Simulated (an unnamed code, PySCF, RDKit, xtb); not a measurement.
# CH7NO2Si: a search for the lowest isomer, part 2 of 2

Only the formula CH7NO2Si is given. Aim: find the structure of lowest free energy at 400 K, then its properties.

xtb, the unnamed code and PySCF; isolated molecules. Earlier steps stand in the parts before.

## 12. c003a at CCSD(T)/def2-SVP

The input, input.yaml:

```yaml
basis:
  gaussian:
    orbitals: def2-SVP
crystal:
  periodic: [false, false, false]
  atoms:
    - {symbol: C, position_ang: [-2.612065, 1.684265, 0.495289]}
    - {symbol: N, position_ang: [-1.834384, 0.968206, -0.506746]}
    - {symbol: O, position_ang: [-0.002932, 0.314341, -2.286011]}
    - {symbol: O, position_ang: [0.033570, 2.893481, -1.167131]}
    - {symbol: Si, position_ang: [-0.202523, 1.264678, -0.935182]}
    - {symbol: H, position_ang: [-2.149413, 2.658184, 0.684180]}
    - {symbol: H, position_ang: [-2.674178, 1.152985, 1.456946]}
    - {symbol: H, position_ang: [-3.636499, 1.871083, 0.146077]}
    - {symbol: H, position_ang: [-2.234476, 0.083696, -0.795202]}
    - {symbol: H, position_ang: [0.857024, 0.944841, 0.054450]}
    - {symbol: H, position_ang: [0.917081, 0.118842, -2.511254]}
    - {symbol: H, position_ang: [-0.621757, 3.306111, -1.749849]}
correlation:
  method: ccsd_t
  frozen_orbitals: {C: 1, H: 0, O: 1, "N": 1, Si: 5}
```

Launch:

```sh
$ dft run input.yaml --threads 2 --pin off --max-ram 4350MiB --events-out events.jsonl --progress --plain --runs-dir runs
```

The program printed, shortened:

```text
Warning: RAYON_NUM_THREADS=2 ignored (pool sized by the plan → 2); use --threads N
Functional definition: HF
  name "HF"
[...]
1075 factors; integrals over basis functions are off by at most 1.3e-3 eV
[...]
mean field -14555.07505654 eV, -534.8891425436 hartree, gradient 1.2e-6 eV, S^2 0.000000; 0 other end points of the search recorded, 0 dependent functions left out
9 core orbitals not correlated: weight in the atoms' cores, before any rotation towards them, 1.000 or more for the frozen orbitals, at most 0.000 for the correlated occupied ones
reference -14555.07505654 eV, -534.8891425436 hartree; 16, 16 occupied and 84, 84 virtual orbitals, 1075 factors
second order -21.31607810 eV of doubles, -0.00000000 eV of singles
cycle   1  -21.89380607 eV  change   -5.8e-1 eV  update   9.5e-2
[...]
cycle   9  -22.50690503 eV  change   -1.1e-6 eV  update   1.2e-5
perturbative correction -0.52143569 eV, -0.0191624083 hartree
Total energy: -14578.10339727 eV, -535.7354184561 hartree
```

It took 12 s on 2 threads of Arm Neoverse V1, shared host.

## 13. Putting it together

Energies in kcal/mol from c659a; G adds the thermal terms to the CCSD(T)/def2-SVP + MP2/def2-TZVPP - MP2/def2-SVP energy. The columns left of the relaxed level are at the tight-binding geometries.

| label | SMILES | spin | GFN2-xTB | HF/STO-3G | r2SCAN-D4/def2-SVP | B3LYP/6-31G* | HF/def2-SVP | MP2/def2-SVP | CCSD(T)/def2-SVP + MP2/def2-TZVPP - MP2/def2-SVP | G | share at equilibrium | T1 |
| --- | --- | --- | --- | --- | --- | --- | --- | --- | --- | --- | --- | --- |
| c659a | C[Si](N)(O)O | singlet | 0.0 | 0.0 | 0.0 | 0.0 | 0.0 | 0.0 | 0.0 | 0.0 | 100.0 % | 0.010 |
| c003b | CN[SiH](O)O | singlet | -7.4 | 16.9 | 20.1 | 16.8 | 16.9 | 18.4 | 20.8 | 20.7 | < 0.1 % | 0.011 |
| c003a | CN[SiH](O)O | singlet | -7.3 | 18.4 | 21.7 | 16.1 | 16.1 | 17.2 | 20.0 | 20.8 | < 0.1 % | 0.011 |

Lowest found: c659a, `C[Si](N)(O)O`, a singlet of point group C1. Bond lengths: C1–Si5 1.869 Å, N2–Si5 1.734 Å, O3–Si5 1.671 Å, O4–Si5 1.666 Å, C1–H6 1.095 Å, C1–H7 1.097 Å, C1–H8 1.096 Å, N2–H9 1.015 Å, N2–H10 1.014 Å, O3–H11 0.968 Å, O4–H12 0.968 Å. Some angles: C1–Si5–N2 107.5°, C1–Si5–O3 115.2°, C1–Si5–O4 107.2°, N2–Si5–O3 107.0°, N2–Si5–O4 116.5°, O3–Si5–O4 103.7°, Si5–C1–H6 110.2°, Si5–C1–H7 111.0°, Si5–C1–H8 112.0°, Si5–N2–H9 119.2°.

```xyz
12

C    -0.6386    1.5230    0.1736
N     2.0209    0.4321    0.5995
O     0.4085   -0.9636   -1.1169
O     1.1921    1.3797   -2.0032
Si    0.7786    0.5820   -0.6005
H    -1.5078    1.5127   -0.4925
H    -0.3677    2.5723    0.3417
H    -0.9405    1.0923    1.1347
H     2.9361    0.0916    0.3240
H     2.1234    1.1854    1.2707
H     0.4998   -1.6281   -0.4194
H     1.4191    0.7934   -2.7388
```

## 14. Density, orbitals and dipole (PBE0/def2-TZVPD)

The input, input.yaml:

```yaml
crystal:
  periodic: [false, false, false]
  atoms:
    - {symbol: C, position_ang: [-0.638578, 1.523029, 0.173580]}
    - {symbol: "N", position_ang: [2.020899, 0.432110, 0.599525]}
    - {symbol: O, position_ang: [0.408483, -0.963556, -1.116876]}
    - {symbol: O, position_ang: [1.192065, 1.379739, -2.003244]}
    - {symbol: Si, position_ang: [0.778552, 0.581963, -0.600466]}
    - {symbol: H, position_ang: [-1.507841, 1.512689, -0.492505]}
    - {symbol: H, position_ang: [-0.367735, 2.572308, 0.341673]}
    - {symbol: H, position_ang: [-0.940471, 1.092301, 1.134711]}
    - {symbol: H, position_ang: [2.936117, 0.091575, 0.324009]}
    - {symbol: H, position_ang: [2.123378, 1.185408, 1.270696]}
    - {symbol: H, position_ang: [0.499847, -1.628091, -0.419440]}
    - {symbol: H, position_ang: [1.419084, 0.793439, -2.738760]}
basis:
  gaussian:
    orbitals: def2-TZVPD
output:
  forces: true
  orbitals: {seedname: orbitals}
hamiltonian:
  xc: {name: PBE0}
```

Launch:

```sh
$ dft run input.yaml --threads 2 --pin off --max-ram 4350MiB --events-out events.jsonl --progress --plain --runs-dir runs
```

The program printed, shortened:

```text
Warning: RAYON_NUM_THREADS=2 ignored (pool sized by the plan → 2); use --threads N
Functional definition: PBE0
  name "PBE0"
[...]
1374 factors; their error is unknown
[...]
mean field -14609.60249882 eV, -536.8929890875 hartree, gradient 7.7e-6 eV, S^2 0.000000; 0 other end points of the search recorded, 0 dependent functions left out
[...]
reference -14609.60254470 eV, -536.8929907736 hartree; 25, 25 occupied and 235, 235 virtual orbitals, 1374 factors
[...]
Atom 7 at    -0.940471     1.092301     1.134711 Å, force     0.054529     0.017453    -0.105664 eV/Å
Atom 8 at     2.936117     0.091575     0.324009 Å, force    -0.207910     0.065525     0.075274 eV/Å
Atom 9 at     2.123378     1.185408     1.270696 Å, force    -0.018945    -0.180730    -0.148062 eV/Å
Atom 10 at     0.499847    -1.628091    -0.419440 Å, force    -0.061117     0.264179    -0.328292 eV/Å
Atom 11 at     1.419084     0.793439    -2.738760 Å, force    -0.096059     0.276747     0.305065 eV/Å
Dipole moment:     0.199136    -0.113113     0.265394 e Å
```

Wall time 10 s (2 threads of Arm Neoverse V1, shared host); peak memory 0.77 GiB.

## 15. Frequencies after a tight-binding relaxation (GFN2-xTB)

The input, start.xyz:

```xyz
12
c659a
C     -0.638578     1.523029     0.173580
N      2.020899     0.432110     0.599525
O      0.408483    -0.963556    -1.116876
O      1.192065     1.379739    -2.003244
Si     0.778552     0.581963    -0.600466
H     -1.507841     1.512689    -0.492505
H     -0.367735     2.572308     0.341673
H     -0.940471     1.092301     1.134711
H      2.936117     0.091575     0.324009
H      2.123378     1.185408     1.270696
H      0.499847    -1.628091    -0.419440
H      1.419084     0.793439    -2.738760
```

Launch:

```sh
$ xtb start.xyz --gfn 2 --ohess tight
```

The program printed, shortened:

```text
[...]
         ::                     SUMMARY                     ::
         :::::::::::::::::::::::::::::::::::::::::::::::::::::
         :: total energy             -18.595110698752 Eh    ::
         :: gradient norm              0.000167870495 Eh/a0 ::
         :: HOMO-LUMO gap              7.848811102001 eV    ::
         ::.................................................::
         :: SCC energy               -18.774788897622 Eh    ::
         :: -> isotropic ES            0.080766554947 Eh    ::
         :: -> anisotropic ES          0.001944813783 Eh    ::
         :: -> anisotropic XC          0.004136759631 Eh    ::
         :: -> dispersion             -0.006535830501 Eh    ::
         :: repulsion energy           0.179678198871 Eh    ::
         :: add. restraining           0.000000000000 Eh    ::
         :: total charge               0.000000000000 e     ::
         :::::::::::::::::::::::::::::::::::::::::::::::::::::
[...]
          | TOTAL ENERGY              -18.595110698752 Eh   |
          | TOTAL ENTHALPY            -18.495555427296 Eh   |
          | TOTAL FREE ENERGY         -18.536736579819 Eh   |
          | GRADIENT NORM               0.000167790312 Eh/α |
[...]
```

## 16. Electronic excitations (TD-B3LYP/def2-SVPD)

An in-house driver calls PySCF's response routines at TD-B3LYP/def2-SVPD; it has no typed input.

The program printed:

```text
coarse grid: 10288 points
cycle   1  E = -536.6198965836  dE =  4.576e-01  |g| = 1.071e+00  |ddm| = 4.445e+00
cycle   2  E = -536.2561331189  dE =  3.638e-01  |g| = 1.727e+00  |ddm| = 3.681e+00
cycle   3  E = -536.8409014881  dE = -5.848e-01  |g| = 1.488e-01  |ddm| = 2.211e+00
cycle   4  E = -536.8450135708  dE = -4.112e-03  |g| = 6.140e-02  |ddm| = 2.327e-01
cycle   5  E = -536.8458247296  dE = -8.112e-04  |g| = 1.333e-02  |ddm| = 1.052e-01
cycle   6  E = -536.8458628790  dE = -3.815e-05  |g| = 3.623e-03  |ddm| = 2.033e-02
cycle   7  E = -536.8458659326  dE = -3.054e-06  |g| = 5.168e-04  |ddm| = 6.013e-03
final grid: 94152 points
cycle   8  E = -536.9263978228  dE = -3.153e-05  |g| = 4.403e-03  |ddm| = 7.035e-02
cycle   9  E = -536.9263940057  dE =  3.817e-06  |g| = 6.061e-03  |ddm| = 1.344e-02
cycle  10  E = -536.9264025386  dE = -8.533e-06  |g| = 6.784e-04  |ddm| = 7.490e-03
cycle  11  E = -536.9264026314  dE = -9.281e-08  |g| = 1.812e-04  |ddm| = 1.037e-03
cycle  12  E = -536.9264026379  dE = -6.484e-09  |g| = 4.442e-05  |ddm| = 2.345e-04
cycle  13  E = -536.9264026383  dE = -4.386e-10  |g| = 1.147e-05  |ddm| = 9.813e-05
converged SCF energy = -536.9264026383

Static polarisability (au): isotropic 54.427, principal 51.653 54.383 57.245

Singlet excitations
state   eV       nm        f      main configurations
  1   6.2206    199.3   0.03709   H->L 0.98
  2   7.2860    170.2   0.09164   H-1->L 0.88
  3   7.3605    168.4   0.00298   H->L+1 0.47, H->L+2 0.35, H-1->L 0.09
  4   7.5935    163.3   0.03162   H->L+2 0.53, H->L+1 0.37
  5   7.7423    160.1   0.00617   H->L+3 0.76, H-2->L 0.12
  6   7.8575    157.8   0.00166   H-2->L 0.73, H->L+3 0.13
  7   8.3909    147.8   0.00355   H->L+4 0.49, H-1->L+2 0.18, H-3->L 0.12
  8   8.4167    147.3   0.00571   H-1->L+2 0.52, H-1->L+1 0.21, H->L+4 0.11

Triplet excitations (Tamm-Dancoff, eV): 5.9900 7.0389 7.1524
```

The roots found:

| excited state | energy (eV) | strength |
| --- | --- | --- |
| 1 | 6.221 | 0.0371 |
| 2 | 7.286 | 0.0916 |
| 3 | 7.361 | 0.0030 |
| 4 | 7.593 | 0.0316 |
| 5 | 7.742 | 0.0062 |
| 6 | 7.857 | 0.0017 |
| 7 | 8.391 | 0.0036 |
| 8 | 8.417 | 0.0057 |

## 17. NMR shieldings (GIAO PBE0/pcSseg-1)

An in-house driver calls PySCF's response routines at GIAO PBE0/pcSseg-1; it has no typed input.

The program printed:

```text
coarse grid: 10288 points
cycle   1  E = -536.4898027426  dE =  4.590e-01  |g| = 1.021e+00  |ddm| = 3.013e+00
cycle   2  E = -536.3246602860  dE =  1.651e-01  |g| = 1.405e+00  |ddm| = 1.646e+00
cycle   3  E = -536.6788946097  dE = -3.542e-01  |g| = 1.084e-01  |ddm| = 1.064e+00
cycle   4  E = -536.6810043074  dE = -2.110e-03  |g| = 4.071e-02  |ddm| = 9.522e-02
cycle   5  E = -536.6813439893  dE = -3.397e-04  |g| = 7.515e-03  |ddm| = 2.799e-02
cycle   6  E = -536.6813538930  dE = -9.904e-06  |g| = 3.066e-03  |ddm| = 6.934e-03
final grid: 94152 points
cycle   7  E = -536.7247759378  dE = -1.560e-05  |g| = 1.082e-02  |ddm| = 1.631e-02
cycle   8  E = -536.7247476022  dE =  2.834e-05  |g| = 1.632e-02  |ddm| = 1.655e-02
cycle   9  E = -536.7247980111  dE = -5.041e-05  |g| = 4.936e-04  |ddm| = 1.020e-02
cycle  10  E = -536.7247980505  dE = -3.948e-08  |g| = 1.996e-04  |ddm| = 4.274e-04
cycle  11  E = -536.7247980583  dE = -7.742e-09  |g| = 3.705e-05  |ddm| = 1.433e-04
cycle  12  E = -536.7247980585  dE = -2.099e-10  |g| = 1.518e-05  |ddm| = 3.333e-05
converged SCF energy = -536.7247980585

GIAO shielding tensors (ppm)
atom      isotropic    diamagn.    paramagn.     s11        s22        s33       span
  0 C      188.770     257.660     -68.889    182.854    187.529    195.928     13.074
  1 N      230.811     319.249     -88.438    205.211    217.157    270.065     64.854
  2 O      276.723     392.754    -116.031    242.013    280.425    307.730     65.717
  3 O      274.812     388.104    -113.293    242.669    272.591    309.175     66.506
  4 Si     368.442     879.560    -511.118    339.319    365.255    400.753     61.434
  5 H       31.278      31.526      -0.248     26.961     28.465     38.408     11.447
  6 H       31.298      30.038       1.260     27.146     28.846     37.903     10.757
  7 H       31.538      33.316      -1.778     27.179     29.189     38.245     11.067
  8 H       30.912      29.843       1.069     24.374     26.229     42.132     17.758
  9 H       30.736      31.133      -0.397     24.110     27.562     40.535     16.425
 10 H       29.904      33.287      -3.383     22.128     25.176     42.407     20.279
 11 H       29.531      30.124      -0.593     21.576     24.821     42.198     20.622
```

Isotropic shieldings, averaged over atoms that the bond graph makes equivalent (absolute, not shifts):

| atoms | shielding (ppm) |
| --- | --- |
| C1 | 188.8 |
| N2 | 230.8 |
| O3, O4 | 275.8 |
| Si5 | 368.4 |
| H6, H7, H8 | 31.37 |
| H9, H10 | 30.82 |
| H11, H12 | 29.72 |

## 18. The cation at the same geometry (PBE0/def2-TZVPD)

The input, input.yaml:

```yaml
basis:
  gaussian: {orbitals: def2-TZVPD}
crystal:
  periodic: [false, false, false]
  atoms:
    - symbol: C
      position_ang: [-0.638578, 1.523029, 0.173580]
    - symbol: "N"
      position_ang: [2.020899, 0.432110, 0.599525]
    - symbol: O
      position_ang: [0.408483, -0.963556, -1.116876]
    - symbol: O
      position_ang: [1.192065, 1.379739, -2.003244]
    - symbol: Si
      position_ang: [0.778552, 0.581963, -0.600466]
    - symbol: H
      position_ang: [-1.507841, 1.512689, -0.492505]
    - symbol: H
      position_ang: [-0.367735, 2.572308, 0.341673]
    - symbol: H
      position_ang: [-0.940471, 1.092301, 1.134711]
    - symbol: H
      position_ang: [2.936117, 0.091575, 0.324009]
    - symbol: H
      position_ang: [2.123378, 1.185408, 1.270696]
    - symbol: H
      position_ang: [0.499847, -1.628091, -0.419440]
    - symbol: H
      position_ang: [1.419084, 0.793439, -2.738760]
total_charge: 1
magnetization: {spin_polarized: true, initial_magnetization: 1}
hamiltonian: {xc: pbe0}
```

Launch:

```sh
$ dft run input.yaml --threads 2 --pin off --max-ram 4350MiB --events-out events.jsonl --progress --plain --runs-dir runs
```

The program printed, shortened:

```text
Warning: RAYON_NUM_THREADS=2 ignored (pool sized by the plan → 2); use --threads N
[... 2 set-up lines as earlier in the session ...]
[...]
1374 factors; their error is unknown
[...]
mean field -14599.75498321 eV, -536.5310995638 hartree, gradient 2.6e-5 eV, S^2 0.759922; 2 other end points of the search recorded, 0 dependent functions left out
reference -14599.75502490 eV, -536.5311010955 hartree; 25, 24 occupied and 235, 236 virtual orbitals, 1374 factors
Total energy: -14599.75502490 eV, -536.5311010955 hartree
```

It took 20 s on 2 threads of Arm Neoverse V1, shared host; peak memory 0.91 GiB.

Difference from the parent: 9.85 eV.

## 19. The anion at the same geometry (PBE0/def2-TZVPD)

The input, input.yaml:

```yaml
basis:
  gaussian: {orbitals: def2-TZVPD}
crystal:
  periodic: [false, false, false]
  atoms:
    - {symbol: C, position_ang: [-0.638578, 1.523029, 0.173580]}
    - {symbol: "N", position_ang: [2.020899, 0.432110, 0.599525]}
    - {symbol: O, position_ang: [0.408483, -0.963556, -1.116876]}
    - {symbol: O, position_ang: [1.192065, 1.379739, -2.003244]}
    - {symbol: Si, position_ang: [0.778552, 0.581963, -0.600466]}
    - {symbol: H, position_ang: [-1.507841, 1.512689, -0.492505]}
    - {symbol: H, position_ang: [-0.367735, 2.572308, 0.341673]}
    - {symbol: H, position_ang: [-0.940471, 1.092301, 1.134711]}
    - {symbol: H, position_ang: [2.936117, 0.091575, 0.324009]}
    - {symbol: H, position_ang: [2.123378, 1.185408, 1.270696]}
    - {symbol: H, position_ang: [0.499847, -1.628091, -0.419440]}
    - {symbol: H, position_ang: [1.419084, 0.793439, -2.738760]}
total_charge: -1
magnetization: {spin_polarized: true, initial_magnetization: 1}
hamiltonian: {xc: pbe0}
scf: {lower_state_search: "off"}
```

Launch:

```sh
$ dft run input.yaml --threads 2 --pin off --max-ram 4350MiB --events-out events.jsonl --progress --plain --runs-dir runs
```

The program printed, shortened:

```text
Warning: RAYON_NUM_THREADS=2 ignored (pool sized by the plan → 2); use --threads N
[... 2 set-up lines as earlier in the session ...]
[...]
1374 factors; their error is unknown
[...]
mean field -14608.83495427 eV, -536.8647823454 hartree, gradient 5.0e-6 eV, S^2 0.750259; 0 other end points of the search recorded, 0 dependent functions left out
reference -14608.83499244 eV, -536.8647837483 hartree; 26, 25 occupied and 234, 235 virtual orbitals, 1374 factors
Total energy: -14608.83499244 eV, -536.8647837483 hartree
Checks for a lower state left out: stability, starts, cluster_reference, orbital_swaps, neighbouring_geometries, increment
```

Run time: 11 s. Hardware: 2 threads of Arm Neoverse V1, shared host; peak memory 0.84 GiB.

Parent less the species with the added electron: -0.77 eV. The extra electron isn't bound at this geometry, so the number measures the basis, not the molecule.

## 20. The triplet at the same geometry (PBE0/def2-TZVPD)

input.yaml, as its differences from that of step 19:

```diff
@@ -1,3 +1 @@
-basis:
-  gaussian: {orbitals: def2-TZVPD}
 crystal:
@@ -17,5 +15,5 @@
     - {symbol: H, position_ang: [1.419084, 0.793439, -2.738760]}
-total_charge: -1
-magnetization: {spin_polarized: true, initial_magnetization: 1}
-hamiltonian: {xc: pbe0}
-scf: {lower_state_search: "off"}
+basis:
+  gaussian: {orbitals: def2-TZVPD}
+magnetization: {spin_polarized: true, initial_magnetization: 2}
+hamiltonian: {xc: {name: PBE0}}
```

Launch:

```sh
$ dft run input.yaml --threads 2 --pin off --max-ram 4350MiB --events-out events.jsonl --progress --plain --runs-dir runs
```

The program printed, shortened:

```text
Warning: RAYON_NUM_THREADS=2 ignored (pool sized by the plan → 2); use --threads N
[... 2 set-up lines as earlier in the session ...]
[...]
1374 factors; their error is unknown
[...]
mean field -14603.54746506 eV, -536.6704707008 hartree, gradient 4.2e-5 eV, S^2 2.005255; 2 other end points of the search recorded, 0 dependent functions left out
reference -14603.54751207 eV, -536.6704724284 hartree; 26, 24 occupied and 234, 236 virtual orbitals, 1374 factors
Total energy: -14603.54751207 eV, -536.6704724284 hartree
```

It took 19 s on 2 threads of Arm Neoverse V1, shared host; peak memory 0.91 GiB.

It lies 6.06 eV above the singlet.

## 21. Summary of results

What follows sums up all 2 parts.

| quantity | value |
| --- | --- |
| lowest structure found | C[Si](N)(O)O, singlet, C1 |
| next finalist | CN[SiH](O)O, singlet, 20.7 kcal/mol higher in G |
| share at equilibrium, among the finalists | 100.0 % |
| funnel | 98 starts, 94 minima at GFN2-xTB, 10 screening runs, 1 rescued, 3 relaxed, 3 ranked |
| harmonic wavenumbers, lowest and highest (B3LYP/6-31G*) | 79 and 3800 cm⁻¹ |
| rotational constants, same geometry | 0.1263, 0.1213, 0.1093 cm⁻¹ |
| dipole moment (PBE0/def2-TZVPD) | 1.68 D |
| HOMO energy (PBE0/def2-TZVPD) | -7.65 eV |
| LUMO energy (PBE0/def2-TZVPD) | -0.20 eV |
| HOMO–LUMO gap (PBE0/def2-TZVPD) | 7.45 eV |
| lowest excitation (TD-B3LYP/def2-SVPD) | 6.22 eV (f = 0.037) |
| strongest of the states computed, same level | 7.29 eV (f = 0.092) |
| lowest triplet excitation, same level, Tamm-Dancoff | 5.99 eV |
| vertical ionisation energy | 9.85 eV |
| vertical electron affinity | -0.77 eV (unbound: the value depends on the basis) |
| vertical triplet less singlet | +6.06 eV |

In words: The search ends on `C[Si](N)(O)O`. The margin of 20.7 kcal/mol over the next finalist is beyond the usual error of the last level; it says nothing of structures that weren't ranked. HF/STO-3G, r2SCAN-D4/def2-SVP, B3LYP/6-31G*, HF/def2-SVP and MP2/def2-SVP already put its bonding pattern lowest among the structures in one piece; GFN2-xTB favours the singlet CN[SiH](O)O. The search is not exhaustive (a finite list of starts, one conformer a finalist), so a lower isomer can't be ruled out. Patterns outside the rules of the enumeration were met only by chance.
